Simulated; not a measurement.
# Fr²⁺ in [Xe] 4f14 5d10 6s1 6p5 5f1: an all-electron calculation

Aim: the levels, the sizes of the orbitals and the parts of the energy of the francium ion Fr2+.

Method: scalar-relativistic Kohn-Sham, Wu-Cohen GGA, spin-polarised, spherical densities, point nucleus; open shells are filled with parallel spins first. Code: a radial shooting solver on a logarithmic mesh, Libxc functionals.

## (1) The system

```
element       : francium (Z = 87)
charge        : +2
electrons     : 85
configuration : [Xe] 4f14 5d10 6s1 6p5 5f1
```

The outer shells:

Fr²⁺
```
[Xe] core
4f [↑↓][↑↓][↑↓][↑↓][↑↓][↑↓][↑↓]
5d [↑↓][↑↓][↑↓][↑↓][↑↓]
6s [↑ ]
6p [↑↓][↑↓][↑ ]
5f [↑ ][  ][  ][  ][  ][  ][  ]
```

In the logs a row gives level, spin channel, occupation and eigenvalue; Etot, Ekin, Encl (electron-nucleus), Eh (Hartree) and Exc are energies, all in hartree; err is the last residual, it the number of iterations.

## (2) The calculation

Settings of this run:

```text
Z 87
configuration [Xe] 4f14 5d10 6s1 6p5 5f1 7s0 6d0 7p0 6f0
relativity scalar-relativistic
functional wc,pbe
spin polarised
nucleus point
c 137.035999084
```

The program printed:

```text
1s      1   1.0000       -3727.54363735
2s      1   1.0000        -682.45877590
2p      1   3.0000        -576.78295976
3s      1   1.0000        -168.85453818
3p      1   3.0000        -139.08636454
3d      1   5.0000        -111.07990382
4s      1   1.0000         -41.36718901
4p      1   3.0000         -31.62778147
4d      1   5.0000         -21.09546843
4f      1   7.0000          -9.66187385
5s      1   1.0000          -8.83316914
5p      1   3.0000          -5.95581236
5d      1   5.0000          -2.79785847
6s      1   1.0000          -1.70543190
6p      1   3.0000          -1.06602282
5f      1   1.0000          -0.32196524
7s      1   0.0000          -0.47634430
6d      1   0.0000          -0.45753898
7p      1   0.0000          -0.33326759
6f      1   0.0000          -0.14976540
1s      2   1.0000       -3727.54058321
2s      2   1.0000        -682.45729659
2p      2   3.0000        -576.78120505
3s      2   1.0000        -168.85176772
3p      2   3.0000        -139.08349673
3d      2   5.0000        -111.07739716
4s      2   1.0000         -41.36354167
4p      2   3.0000         -31.62400273
4d      2   5.0000         -21.09131339
4f      2   7.0000          -9.65715433
5s      2   1.0000          -8.82188914
5p      2   3.0000          -5.94105170
5d      2   5.0000          -2.77146442
6s      2   0.0000          -1.63812822
6p      2   2.0000          -0.99938567
5f      2   0.0000          -0.27001735
7s      2   0.0000          -0.44559580
6d      2   0.0000          -0.41260628
7p      2   0.0000          -0.30579566
6f      2   0.0000          -0.12653585
Etot -24254.83960728952
Ekin 27948.18788660671
Encl -60894.476194635216
Eh 9117.27937841272
Exc -425.83067767373143
err 9.850966918767245e-09
it 15
```

## (3) Shells

Sizes of the orbitals, from the radial functions (bohr):

```csv
level,occupation,energy (eV),<r>,outermost maximum (interpolated),90 % within,nodes
1s up,1,-101432,0.01479,0.00894,0.0272,0
1s down,1,-101432,0.01479,0.00894,0.0272,0
2s up,1,-18570.6,0.06218,0.0525,0.0969,1
2s down,1,-18570.6,0.06218,0.0525,0.0969,1
2p up,3,-15695.1,0.05719,0.0443,0.0934,0
2p down,3,-15695.0,0.05719,0.0443,0.0934,0
3s up,1,-4594.8,0.1604,0.148,0.235,2
3s down,1,-4594.7,0.1604,0.148,0.235,2
3p up,3,-3784.7,0.1635,0.150,0.245,1
3p down,3,-3784.7,0.1635,0.150,0.245,1
3d up,5,-3022.6,0.1484,0.122,0.230,0
3d down,5,-3022.6,0.1484,0.122,0.230,0
4s up,1,-1125.7,0.3501,0.331,0.501,3
4s down,1,-1125.6,0.3501,0.332,0.501,3
4p up,3,-860.64,0.3751,0.352,0.542,2
4p down,3,-860.53,0.3751,0.352,0.542,2
4d up,5,-574.04,0.3914,0.356,0.580,1
4d down,5,-573.92,0.3914,0.356,0.580,1
4f up,7,-262.91,0.3971,0.314,0.622,0
4f down,7,-262.78,0.3971,0.314,0.621,0
5s up,1,-240.36,0.7494,0.703,1.06,4
5s down,1,-240.06,0.7490,0.703,1.06,4
5p up,3,-162.07,0.8474,0.782,1.21,3
5p down,3,-161.66,0.8461,0.782,1.21,3
5d up,5,-76.134,1.033,0.907,1.52,2
5d down,5,-75.415,1.028,0.906,1.51,2
6s up,1,-46.407,1.723,1.57,2.45,5
6s down,0,-44.576,1.721,1.56,2.46,5
6p up,3,-29.008,2.111,1.88,3.03,4
6p down,2,-27.195,2.128,1.89,3.07,4
7s up,0,-12.962,3.967,3.63,5.64,6
6d up,0,-12.450,3.170,2.70,4.69,3
7s down,0,-12.125,4.023,3.72,5.69,6
6d down,0,-11.228,3.281,2.76,4.87,3
7p up,0,-9.069,5.045,4.67,7.15,5
5f up,1,-8.761,2.471,1.64,4.19,1
5f down,0,-7.348,2.635,1.61,4.57,1
```

Radial density 4πr²ρ:

| r (bohr) | 4πr²ρ (e/bohr) |
| --- | --- |
| 0.000798 | 12.21 |
| 0.00128 | 23.23 |
| 0.00205 | 41.97 |
| 0.00331 | 70.37 |
| 0.00531 | 102.6 |
| 0.00852 | 122.8 |
| 0.0138 | 116.1 |
| 0.0221 | 112.0 |
| 0.0357 | 154.5 |
| 0.0572 | 156.9 |
| 0.0916 | 136.5 |
| 0.148 | 150.0 |
| 0.237 | 94.45 |
| 0.384 | 97.85 |
| 0.615 | 36.56 |
| 0.986 | 22.48 |
| 1.59 | 7.189 |
| 2.56 | 2.550 |
| 4.10 | 0.2259 |

Slater integrals of the outer shells (eV):

```
integral  shells   value
      F0  5f, 5f  10.171
      F2  5f, 5f   4.706
      F4  5f, 5f   2.943
      F6  5f, 5f   2.115
      F0  5f, 6p  10.795
      F2  5f, 6p   5.280
      G2  5f, 6p   4.521
      G4  5f, 6p   3.119
      F0  5f, 6s  11.803
      G3  5f, 6s   3.945
```

X-ray form factor f at sin θ/λ (1/Å): 0.05: 83.92, 0.15: 77.17, 0.25: 68.88, 0.4: 58.29, 0.6: 47.24, 1: 32.85, 1.5: 22.06.

## (4) What came out

| quantity | value |
| --- | --- |
| total energy | -24254.8396 hartree |
| exchange-correlation share of it | 1.76 % |
| −T/E | 1.1523 |
| highest occupied level | 5f up, -8.761 eV |
| most extended occupied level | 5f up, <r> = 2.47 bohr |
| radius at density 0.001 e/bohr³ | 4.13 bohr |
| maxima of the radial density | 4 |

The radial density shows 4 maxima for 6 occupied principal shells; where shells overlap, one shows as a shoulder or not at all. −T/E is 1.152: with relativity the kinetic term as defined here no longer equals −E. This is not the tabulated ground configuration, so its levels and sizes aren't those of the ground state, and no measured value stands beside it.

Run time: the run behind this took 0.54 s of wall time on one thread (processor not recorded).
